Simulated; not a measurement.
I need a rigid scan of one bond angle of CH4BClSe, SMILES C[Se]BCl. Use the DFT code, driven from Python. Use (for the species named): r2scan0, def2-SVP basis, multiplicity 1.

```xyz
8

C     0.0777    1.2085    0.2131
Se    1.0179    0.0899   -1.0071
B    -0.0931   -1.5139   -0.4714
Cl    0.5527   -2.5321    0.9705
H     0.4254    2.2798    0.1001
H    -1.0468    1.2686   -0.0727
H     0.1767    0.9055    1.2516
H    -1.0183   -1.7634   -1.0399
```

`bend_ch4bclse.py`
```python
import dft as az
from ase import Atoms

atoms = Atoms(["C", "Se", "B", "Cl", "H", "H", "H", "H"], positions=[
    [0.0777, 1.2085, 0.2131],
    [1.0179, 0.0899, -1.0071],
    [-0.0931, -1.5139, -0.4714],
    [0.5527, -2.5321, 0.9705],
    [0.4254, 2.2798, 0.1001],
    [-1.0468, 1.2686, -0.0727],
    [0.1767, 0.9055, 1.2516],
    [-1.0183, -1.7634, -1.0399],
])

first = (
    az.Crystal.molecule_from_ase(atoms).calculation()
    .basis(gaussian="def2-SVP")
    .functional("r2scan0")
    .relax(force_tolerance=0.02, max_steps=80)
)
atoms.positions = first.run(threads=1).report["positions_ang"]

rows = []
for angle in [85, 95, 105, 115, 125, 140, 160]:
    bent = atoms.copy()
    bent.set_angle(0, 1, 2, angle, indices=[2, 3, 7])
    model = az.Crystal.molecule_from_ase(bent).calculation()
    model = model.basis(gaussian="def2-SVP")
    model = model.functional("r2scan0")
    rows.append((angle, model.run(threads=1).report["free_energy_ev"]))
floor = min(e for _, e in rows)
for angle, e in rows:
    print(f"angle C0-Se1-B2 = {angle:3d} deg   {1000 * (e - floor):9.1f} meV")
```

Running `python bend_ch4bclse.py` prints:
```text
angle C0-Se1-B2 =  85 deg       215.8 meV
angle C0-Se1-B2 =  95 deg         0.0 meV
angle C0-Se1-B2 = 105 deg         7.1 meV
angle C0-Se1-B2 = 115 deg       167.6 meV
angle C0-Se1-B2 = 125 deg       449.1 meV
angle C0-Se1-B2 = 140 deg      1041.6 meV
angle C0-Se1-B2 = 160 deg      1937.3 meV
```

The scan is rigid, and the energies are electronic, in a modest basis. The zero is the lowest point of the grid, which needn't be the minimum. Wall time of the script: 2.7 min on 1 thread of Arm Neoverse V1, on a shared host, peak memory 0.31 GiB.
